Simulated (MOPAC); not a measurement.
# C2H2BrS− (SMILES [S-]/C=C\Br), step by step

Aim: a geometry optimisation (singlet C2H2BrS−, PM6-DH2), then a structure relaxation (singlet C2H2BrS−, PM6-DH2), then a calculation of the kind “saddle” (singlet C2H2BrS−, PM6-DH2), then a transition-state search (singlet C2H2BrS−, PM6-DH2), then the harmonic vibrations (singlet C2H2BrS−, PM6-DH2), then a reaction path (singlet C2H2BrS−, PM6-DH2) of C2H2BrS. 

The calculation is run with MOPAC 23.2.5.

7 further runs of the same task are left out: 2 that didn't finish, 5 set aside as unsound or not needed.

### Step 1. The structure to begin with

C2H2BrS− has 6 atoms, charge -1, and is taken as a singlet. As SMILES, `[S-]/C=C\Br`. Geometry: relaxed at GFN2-xTB. The run starts from this shape.

Bond lengths: S1–C2 1.687 Å, C2–C3 1.344 Å, C3–Br4 1.912 Å, C2–H5 1.095 Å, C3–H6 1.080 Å. Angles: S1–C2–C3 130.3°, C2–C3–Br4 124.0°, S1–C2–H5 115.8°, C3–C2–H5 113.9°, C2–C3–H6 124.1°, Br4–C3–H6 111.9°.

### Step 2. A structure relaxation at PM6-DH2 (run 1)

run.mop

```
PM6-DH2 CHARGE=-1 CYCLES=200 GNORM=0.2 THREADS=1 AUX(PRECISION=6)
optimise of C2H2BrS

S      0.744540 +1    -1.806820 +1    -0.797020 +1
C      0.650350 +1    -0.284130 +1    -0.076160 +1
C     -0.417840 +1     0.484760 +1     0.194050 +1
Br    -2.220480 +1    -0.010380 +1    -0.207470 +1
H      1.604590 +1     0.161380 +1     0.222780 +1
H     -0.361160 +1     1.455190 +1     0.663820 +1
```

The run is started by

```bash
$ mopac run.mop
```

run.out:

```text
MOPAC v23.2.5
PM6-DH2 CALCULATION RESULTS
[...]
 *  GNORM      - EXIT WHEN GRADIENT NORM DROPS BELOW 0.200
[...]
           Empirical Formula: C2 H2 S Br  =     6 atoms
      MOLECULAR POINT GROUP   :   Cs
[...]
 CYCLE:     1 TIME:   0.012 TIME LEFT:  2.00D  GRAD.:    28.033 HEAT: -15.23247
[...]
 CYCLE:    16 TIME:   0.004 TIME LEFT:  2.00D  GRAD.:     0.129 HEAT: -16.02063
[...]
     SCF FIELD WAS ACHIEVED
[...]
          FINAL HEAT OF FORMATION =        -16.02063 KCAL/MOL =     -67.03033 KJ/MOL
          COSMO AREA              =        120.45 SQUARE ANGSTROMS
          COSMO VOLUME            =        108.87 CUBIC ANGSTROMS
          GRADIENT NORM           =          0.12907          =       0.05269 PER ATOM
          IONIZATION POTENTIAL    =          3.409060 EV
          HOMO LUMO ENERGIES (EV) =         -3.409  4.555
          NO. OF FILLED LEVELS    =         12
          MOLECULAR WEIGHT        =        138.0018         POINT GROUP:  Cs
[...]
                             CARTESIAN COORDINATES
   1    S        0.811364749    -1.833223123    -0.803465732
   2    C        0.657482444    -0.286514900    -0.077193442
   3    C       -0.424470421     0.459714304     0.181556831
   4   Br       -2.261759468     0.022146416    -0.195672674
   5    H        1.630531051     0.142046035     0.216455314
   6    H       -0.398176146     1.428519310     0.648151993
           Empirical Formula: C2 H2 S Br  =     6 atoms
      MOLECULAR POINT GROUP   :   Cs
[...]
              NET ATOMIC CHARGES AND DIPOLE CONTRIBUTIONS
  ATOM NO.   TYPE          CHARGE      No. of ELECS.   s-Pop       p-Pop       d-Pop
    1          S          -0.813372        6.8134     1.96976     4.77607     0.06753
    2          C           0.096486        3.9035     1.11608     2.78743
    3          C          -0.334026        4.3340     1.10386     3.23017
    4         Br          -0.210046        7.2100     1.98776     5.21550     0.00678
    5          H           0.113730        0.8863     0.88627
    6          H           0.147228        0.8528     0.85277
 DIPOLE           X         Y         Z       TOTAL
 POINT-CHG.    -4.537     5.501     2.219     7.468
 HYBRID        -0.776    -0.291    -0.210     0.855
 SUM           -5.313     5.210     2.009     7.708
[...]
 * JOB ENDED NORMALLY *
[...]
```

It took 0.12 s on 1 thread of Arm Neoverse N1, shared host.

Steps, from the record of the run:

```csv
step,energy from the first frame kept (eV),largest force (eV/Å)
0,0.0000,0.7910
1,-0.0072,1.2086
2,-0.0148,0.5242
3,-0.0202,0.3194
4,-0.0261,0.1965
5,-0.0305,0.1976
6,-0.0320,0.1047
7,-0.0326,0.0851
8,-0.0334,0.0749
9,-0.0337,0.0647
10,-0.0339,0.0366
11,-0.0340,0.0299
12,-0.0341,0.0175
13,-0.0342,0.0081
14,-0.0342,0.0063
15,-0.0342,0.0038
```

After the run. Bond lengths: S1–C2 1.716 Å, C2–C3 1.340 Å, C3–Br4 1.926 Å, C2–H5 1.103 Å, C3–H6 1.076 Å. Angles: S1–C2–C3 131.0°, C2–C3–Br4 127.3°, S1–C2–H5 112.6°, C3–C2–H5 116.4°, C2–C3–H6 124.5°, Br4–C3–H6 108.2°.

### Step 3. Base: a geometry optimisation at PM6-DH2 (run 2)

c2h2brs.mop

```
PM6-DH2 CHARGE=-1 CYCLES=200 GNORM=0.2 AUX(PRECISION=9) THREADS=1
C2H2BrS

S      0.744540 1    -1.806820 1    -0.797020 1
C      0.650350 1    -0.284130 1    -0.076160 1
C     -0.417840 1     0.484760 1     0.194050 1
Br    -2.220480 1    -0.010380 1    -0.207470 1
H      1.711363 1    -2.218335 1    -0.907431 1
H     -0.361160 1     1.455190 1     0.663820 1
```

The run is started by

```bash
$ mopac c2h2brs.mop
```

c2h2brs.out:

```text
MOPAC v23.2.5
PM6-DH2 CALCULATION RESULTS
[...]
 *  GNORM      - EXIT WHEN GRADIENT NORM DROPS BELOW 0.200
[...]
           Empirical Formula: C2 H2 S Br  =     6 atoms
      MOLECULAR POINT GROUP   :   Cs
[...]
 CYCLE:     1 TIME:   0.008 TIME LEFT:  2.00D  GRAD.:   466.995 HEAT:  52.19139
[...]
 CYCLE:    38 TIME:   0.004 TIME LEFT:  2.00D  GRAD.:     0.184 HEAT:-0.4557511
[...]
     SCF FIELD WAS ACHIEVED
[...]
          FINAL HEAT OF FORMATION =         -0.45545 KCAL/MOL =      -1.90559 KJ/MOL
          COSMO AREA              =        124.44 SQUARE ANGSTROMS
          COSMO VOLUME            =        111.19 CUBIC ANGSTROMS
          GRADIENT NORM           =          0.18422          =       0.07521 PER ATOM
          IONIZATION POTENTIAL    =          3.463228 EV
          HOMO LUMO ENERGIES (EV) =         -3.463  5.147
          NO. OF FILLED LEVELS    =         12
          MOLECULAR WEIGHT        =        138.0018         POINT GROUP:  Cs
[...]
                             CARTESIAN COORDINATES
   1    S        1.047211185    -1.934469034    -0.847878640
   2    C        0.527810152    -0.531337766    -0.201145826
   3    C       -0.301008880     0.402724994     0.182386299
   4   Br       -2.485053677     0.167601810    -0.148465050
   5    H        2.377924610    -1.830523343    -0.652721752
   6    H       -0.359344381     1.339166295     0.642306136
           Empirical Formula: C2 H2 S Br  =     6 atoms
      MOLECULAR POINT GROUP   :   Cs
[...]
              NET ATOMIC CHARGES AND DIPOLE CONTRIBUTIONS
  ATOM NO.   TYPE          CHARGE      No. of ELECS.   s-Pop       p-Pop       d-Pop
    1          S          -0.159500        6.1595     1.89458     4.08469     0.18023
    2          C          -0.474042        4.4740     1.13598     3.33806
    3          C           0.048345        3.9517     1.14967     2.80198
    4         Br          -0.686597        7.6866     1.99735     5.68518     0.00407
    5          H           0.130432        0.8696     0.86957
    6          H           0.141361        0.8586     0.85864
 DIPOLE           X         Y         Z       TOTAL
 POINT-CHG.     1.790     0.232     0.300     1.830
 HYBRID        -0.826     0.484     0.159     0.970
 SUM            0.965     0.716     0.458     1.286
[...]
 * JOB ENDED NORMALLY *
[...]
```

It took 0.24 s on 1 thread of Arm Neoverse N1, shared host.

Step by step:

| step | energy from the first frame kept (eV) | largest force (eV/Å) |
| --- | --- | --- |
| 0 | 0.0000 | 13.6783 |
| 2 | -1.5629 | 6.2278 |
| 4 | -1.9020 | 1.4232 |
| 6 | -2.0215 | 1.4391 |
| 8 | -2.0821 | 0.7382 |
| 10 | -2.1869 | 0.7072 |
| 12 | -2.2282 | 1.4321 |
| 14 | -2.2397 | 0.7338 |
| 16 | -2.2505 | 0.1862 |
| 18 | -2.2550 | 0.1623 |
| 20 | -2.2649 | 0.4358 |
| 22 | -2.2737 | 0.8184 |
| 24 | -2.2776 | 0.1285 |
| 26 | -2.2809 | 0.0621 |
| 28 | -2.2821 | 0.0569 |
| 30 | -2.2824 | 0.0276 |
| 32 | -2.2826 | 0.0194 |
| 34 | -2.2828 | 0.0317 |
| 36 | -2.2830 | 0.0054 |
| 37 | -2.2830 | 0.0049 |

After the run. Bond lengths: S1–C2 1.630 Å, C2–C3 1.306 Å, C3–Br4 2.221 Å, S1–H5 1.349 Å, C3–H6 1.045 Å. Angles: S1–C2–C3 159.1°, C2–C3–Br4 120.3°, C2–S1–H5 101.0°, C2–C3–H6 143.7°, Br4–C3–H6 96.1°.

### Step 4. A calculation of the kind “saddle” at PM6-DH2 (run 3)

job.mop

```
XYZ SINGLET BAR=0.03 CHARGE=-1 SADDLE PM6-DH2 THREADS=1 AUX(PRECISION=6)

[S-]/C=C\Br
S      0.811365    -1.833223    -0.803466
C      0.657482    -0.286515    -0.077193
C     -0.424470     0.459714     0.181557
Br    -2.261759     0.022146    -0.195673
H      1.630531     0.142046     0.216455
H     -0.398176     1.428519     0.648152

S      1.047211    -1.934469    -0.847879
C      0.527810    -0.531338    -0.201146
C     -0.301009     0.402725     0.182386
Br    -2.485054     0.167602    -0.148465
H      2.377925    -1.830523    -0.652722
H     -0.359344     1.339166     0.642306
```

The run is started by

```bash
$ mopac job.mop
```

job.out:

```text
MOPAC v23.2.5
PM6-DH2 CALCULATION RESULTS
[...]
           Empirical Formula: C2 H2 S Br  =     6 atoms
      MOLECULAR POINT GROUP   :   Cs
[...]
 GRADIENT NORM       0.162798
[...]
 GRADIENT NORM       8.963361
[...]
 GRADIENT NORM      23.622175
[...]
     SCF FIELD WAS ACHIEVED
[...]
          FINAL HEAT OF FORMATION =         31.32466 KCAL/MOL =     131.06240 KJ/MOL
          COSMO AREA              =        122.62 SQUARE ANGSTROMS
          COSMO VOLUME            =        110.63 CUBIC ANGSTROMS
          GRADIENT NORM           =          9.69065          =       3.95619 PER ATOM
          IONIZATION POTENTIAL    =          3.230204 EV
          HOMO LUMO ENERGIES (EV) =         -3.230  4.568
          NO. OF FILLED LEVELS    =         12
          MOLECULAR WEIGHT        =        138.0018         POINT GROUP:  Cs
[...]
                             CARTESIAN COORDINATES
   1    S        0.886872239    -2.167295028    -0.960619124
   2    C        0.628150889    -0.640093039    -0.227596428
   3    C       -0.208502439     0.298247198     0.158171482
   4   Br       -2.250785113     0.189109443    -0.089714667
   5    H        1.956453203    -1.172501973    -0.382052137
   6    H       -0.074148008     1.238974993     0.636714517
           Empirical Formula: C2 H2 S Br  =     6 atoms
      MOLECULAR POINT GROUP   :   Cs
[...]
              NET ATOMIC CHARGES AND DIPOLE CONTRIBUTIONS
  ATOM NO.   TYPE          CHARGE      No. of ELECS.   s-Pop       p-Pop       d-Pop
    1          S          -0.644998        6.6450     1.95773     4.57302     0.11424
    2          C          -0.363087        4.3631     1.17766     3.18543
    3          C          -0.057574        4.0576     1.13619     2.92138
    4         Br          -0.462892        7.4629     1.99380     5.46372     0.00537
    5          H           0.393200        0.6068     0.60680
    6          H           0.135352        0.8646     0.86465
 DIPOLE           X         Y         Z       TOTAL
 POINT-CHG.    -0.163     3.886     1.880     4.320
 HYBRID        -1.696    -0.225    -0.262     1.731
 SUM           -1.859     3.661     1.617     4.413
[...]
 * JOB ENDED NORMALLY *
[...]
```

Run time: 2 s. Hardware: 1 thread of Arm Neoverse N1, shared host.

### Step 5. Base: a saddle-point search at PM6-DH2 (run 4)

mol.mop

```
PM6-DH2 GNORM=0.1 TS CHARGE=-1 CYCLES=150 AUX(PRECISION=9) THREADS=1
C2H2BrS

S      0.886872 +1    -2.167295 +1    -0.960619 +1
C      0.628151 +1    -0.640093 +1    -0.227596 +1
C     -0.208502 +1     0.298247 +1     0.158171 +1
Br    -2.250785 +1     0.189109 +1    -0.089715 +1
H      1.956453 +1    -1.172502 +1    -0.382052 +1
H     -0.074148 +1     1.238975 +1     0.636715 +1
```

The run is started by

```bash
$ mopac mol.mop
```

mol.out:

```text
MOPAC v23.2.5
PM6-DH2 CALCULATION RESULTS
[...]
 *  GNORM      - EXIT WHEN GRADIENT NORM DROPS BELOW 0.100
[...]
           Empirical Formula: C2 H2 S Br  =     6 atoms
      MOLECULAR POINT GROUP   :   Cs
[...]
 CYCLE:     1 TIME:   0.082 TIME LEFT:  2.00D  GRAD.:    22.386 HEAT:  31.38995
[...]
 CYCLE:     5 TIME:   0.008 TIME LEFT:  2.00D  GRAD.:     0.037 HEAT:  31.80465
[...]
     SCF FIELD WAS ACHIEVED
[...]
          FINAL HEAT OF FORMATION =         31.80465 KCAL/MOL =     133.07066 KJ/MOL
          COSMO AREA              =        122.73 SQUARE ANGSTROMS
          COSMO VOLUME            =        110.67 CUBIC ANGSTROMS
          GRADIENT NORM           =          0.03742          =       0.01528 PER ATOM
          IONIZATION POTENTIAL    =          3.219972 EV
          HOMO LUMO ENERGIES (EV) =         -3.220  4.680
          NO. OF FILLED LEVELS    =         12
          MOLECULAR WEIGHT        =        138.0018         POINT GROUP:  Cs
[...]
                             CARTESIAN COORDINATES
   1    S        0.902370201    -2.167545338    -0.960564935
   2    C        0.620331809    -0.638866271    -0.229742396
   3    C       -0.209009675     0.302354820     0.158565225
   4   Br       -2.258624291     0.193166285    -0.087577816
   5    H        1.962208068    -1.225305535    -0.393938979
   6    H       -0.068767187     1.238649867     0.635316619
           Empirical Formula: C2 H2 S Br  =     6 atoms
      MOLECULAR POINT GROUP   :   Cs
[...]
              NET ATOMIC CHARGES AND DIPOLE CONTRIBUTIONS
  ATOM NO.   TYPE          CHARGE      No. of ELECS.   s-Pop       p-Pop       d-Pop
    1          S          -0.591935        6.5919     1.95376     4.51828     0.11989
    2          C          -0.393260        4.3933     1.18679     3.20647
    3          C          -0.041855        4.0419     1.14073     2.90113
    4         Br          -0.493439        7.4934     1.99413     5.49402     0.00529
    5          H           0.386930        0.6131     0.61307
    6          H           0.133559        0.8664     0.86644
 DIPOLE           X         Y         Z       TOTAL
 POINT-CHG.     0.224     3.347     1.679     3.751
 HYBRID        -1.751    -0.215    -0.271     1.785
 SUM           -1.527     3.132     1.409     3.758
[...]
 * JOB ENDED NORMALLY *
[...]
```

Run time: 0.16 s. Hardware: 1 thread of Arm Neoverse N1, shared host.

The path in brief:

| step | energy from the first frame kept (eV) | largest force (eV/Å) |
| --- | --- | --- |
| 0 | 0.0000 | 0.7232 |
| 1 | 0.0182 | 0.0544 |
| 2 | 0.0180 | 0.0065 |
| 3 | 0.0180 | 0.0073 |
| 4 | 0.0180 | 0.0011 |

After the run. Bond lengths: S1–C2 1.718 Å, C2–C3 1.313 Å, C3–Br4 2.067 Å, S1–H5 1.527 Å, C3–H6 1.060 Å. Angles: S1–C2–C3 150.2°, C2–C3–Br4 123.6°, C2–S1–H5 53.6°, C2–C3–H6 133.0°, Br4–C3–H6 103.4°.

### Step 6. Base: vibrational wavenumbers at PM6-DH2 (run 5)

calc.mop

```
CHARGE=-1 FORCE THERMO PM6-DH2 AUX(PRECISION=9) THREADS=1
C2H2BrS

S 0.902370 1 -2.167545 1 -0.960565 1
C 0.620332 1 -0.638866 1 -0.229742 1
C -0.209010 1 0.302355 1 0.158565 1
Br -2.258624 1 0.193166 1 -0.087578 1
H 1.962208 1 -1.225306 1 -0.393939 1
H -0.068767 1 1.238650 1 0.635317 1
```

The run is started by

```bash
$ mopac calc.mop
```

calc.out:

```text
MOPAC v23.2.5
PM6-DH2 CALCULATION RESULTS
[...]
           Empirical Formula: C2 H2 S Br  =     6 atoms
      MOLECULAR POINT GROUP   :   Cs
[...]
 DIPOLE           X         Y         Z       TOTAL
 POINT-CHG.    -6.743    -8.636    -0.001    10.956
 HYBRID        -0.019     1.785     0.000     1.785
 SUM           -6.762    -6.851    -0.001     9.626
          GRADIENT NORM =   0.09810
[...]
         ENERGY IS NOT MEANINGFULL. ZERO POINT ENERGY PRINTED
[...]
 FREQUENCY         -1655.64         C 2 -- H 5         -52.0% (-97.1%)     65.2%
[...]
 FREQUENCY           104.39         C 3 -- Br4         +23.7% (457.3%)     12.2%
[...]
 FREQUENCY          1097.49         C 3 -- H 6         +83.9% (100.1%)      0.1%
[...]
 FREQUENCY          2258.14         S 1 -- H 5         +49.7% ( 99.0%)     86.7%
[...]
 FREQUENCY          2739.34         C 3 -- H 6         +91.8% ( 98.7%)     99.8%
[...]
 FREQUENCY          4042.87         C 2 -- C 3         +48.9% ( 99.0%)     99.9%
[...]
   TEMP. (K)   PARTITION FUNCTION   H.O.F.    ENTHALPY  HEAT CAPACITY ENTROPY
                                   KCAL/MOL   CAL/MOLE    CAL/K/MOL  CAL/K/MOL
 298.00  VIB.     0.5724D+01                  1457.2661     9.9750     8.3572
         ROT.     0.2029D+06                   888.2803     2.9808    27.2650
         INT.     0.1161D+07                  2345.5464    12.9558    35.6221
         TRA.     0.1567D+28                  1480.4672     4.9680    40.6759
         TOT.                       31.805    3826.0135    17.9238    76.2980
 200.00  VIB.     0.2596D+01                   612.3128     7.0697     4.9574
         ROT.     0.1115D+06                   596.1613     2.9808    26.0763
[...]
           FORCE CONSTANT IN CARTESIAN COORDINATES (Millidynes/A)
    ATOM   CHEMICAL       X               Y               Z
   NUMBER   SYMBOL  FORCE CONSTANT  FORCE CONSTANT  FORCE CONSTANT
      1       S        3.582658        0.714284        0.127577
      2       C       46.142515       13.939908        0.631543
      3       C       47.129084       14.614195        1.101289
      4      Br        0.257212        1.589674        0.055324
      5       H       -1.316800        2.754957        0.054288
      6       H        4.003686        0.943270        0.250813
[...]
 * JOB ENDED NORMALLY *
[...]
```

Wall time 0.28 s (1 thread of Arm Neoverse N1, shared host).

### Step 7. Base: a reaction path at PM6-DH2 (path step 0.1 angstrom) (run 6)

run.mop

```
IRC=1* CHARGE=-1 X-PRIORITY=0.1 CYCLES=60 PM6-DH2 AUX(PRECISION=6) T=10M THREADS=1
PM6-DH2 irc

S 0.902370 1 -2.167545 1 -0.960565 1
C 0.620332 1 -0.638866 1 -0.229742 1
C -0.209010 1 0.302355 1 0.158565 1
Br -2.258624 1 0.193166 1 -0.087578 1
H 1.962208 1 -1.225306 1 -0.393939 1
H -0.068767 1 1.238650 1 0.635317 1
```

The run is started by

```bash
$ mopac run.mop
```

run.out:

```text
MOPAC v23.2.5
PM6-DH2 CALCULATION RESULTS
[...]
          CARTESIAN COORDINATES
    NO.       ATOM           X           Y           Z
     1         S          0.9024     -2.1675     -0.9606
     2         C          0.6203     -0.6389     -0.2297
     3         C         -0.2090      0.3024      0.1586
     4        Br         -2.2586      0.1932     -0.0876
     5         H          1.9622     -1.2253     -0.3939
     6         H         -0.0688      1.2387      0.6353
           Empirical Formula: C2 H2 S Br  =     6 atoms
      MOLECULAR POINT GROUP   :   Cs
[...]
 DIPOLE           X         Y         Z       TOTAL
 POINT-CHG.    -6.743    -8.636    -0.001    10.956
 HYBRID        -0.019     1.785     0.000     1.785
 SUM           -6.762    -6.851    -0.001     9.626
          GRADIENT NORM =   0.08499
[...]
     POINT   POTENTIAL  +  ENERGY LOST   =   TOTAL      ERROR    REF%   MOVEMENT
       1      31.80466      0.00000         31.80466   0.00000     1   %  0.0000
[...]
     POINT   POTENTIAL  +  ENERGY LOST   =   TOTAL      ERROR    REF%   MOVEMENT
       1      31.80464      0.00000         31.80464   0.00000     1   %  0.0000
[...]
 * JOB ENDED NORMALLY *
[...]
```

Run time: 9.6 s. Hardware: 1 thread of Arm Neoverse N1, shared host.

Steps, from the record of the run:

```csv
step,energy from the first frame kept (eV)
0,0.0000
2,0.0103
4,0.0330
6,0.0700
8,0.1273
10,0.2107
12,0.3591
14,0.6266
16,1.0182
18,1.4862
20,1.9033
22,2.0737
24,1.9202
26,1.5891
28,1.2406
30,0.9692
32,0.7939
34,0.7100
36,0.6833
38,0.6759
```

### Step 8. Results

```
                                quantity                   value
             run 1, PM6-DH2: HOMO energy                -3.41 eV
             run 1, PM6-DH2: LUMO energy                 4.55 eV
           run 1, PM6-DH2: HOMO–LUMO gap                 7.96 eV
       run 1, PM6-DH2: heat of formation          -16.0 kcal/mol
                base, run 2: HOMO energy                -3.46 eV
                base, run 2: LUMO energy                 5.15 eV
              base, run 2: HOMO–LUMO gap                 8.61 eV
          base, run 2: heat of formation           -0.5 kcal/mol
             run 3, PM6-DH2: HOMO energy                -3.23 eV
             run 3, PM6-DH2: LUMO energy                 4.57 eV
           run 3, PM6-DH2: HOMO–LUMO gap                 7.80 eV
       run 3, PM6-DH2: heat of formation           31.3 kcal/mol
                base, run 4: HOMO energy                -3.22 eV
                base, run 4: LUMO energy                 4.68 eV
              base, run 4: HOMO–LUMO gap                 7.90 eV
          base, run 4: heat of formation           31.8 kcal/mol
          base, run 5: heat of formation           31.8 kcal/mol
 base, run 5: lowest harmonic wavenumber  1656i cm⁻¹ (imaginary)
base, run 5: highest harmonic wavenumber               4043 cm⁻¹
          base, run 6: heat of formation           31.8 kcal/mol
```

In words: The optimisation (run 1, PM6-DH2) took 15 steps and changed the energy by -0.034 eV. The optimisation (base, run 2) took 37 steps and changed the energy by -2.283 eV. 1 mode is imaginary (lowest 1656i cm⁻¹): a first-order saddle point.
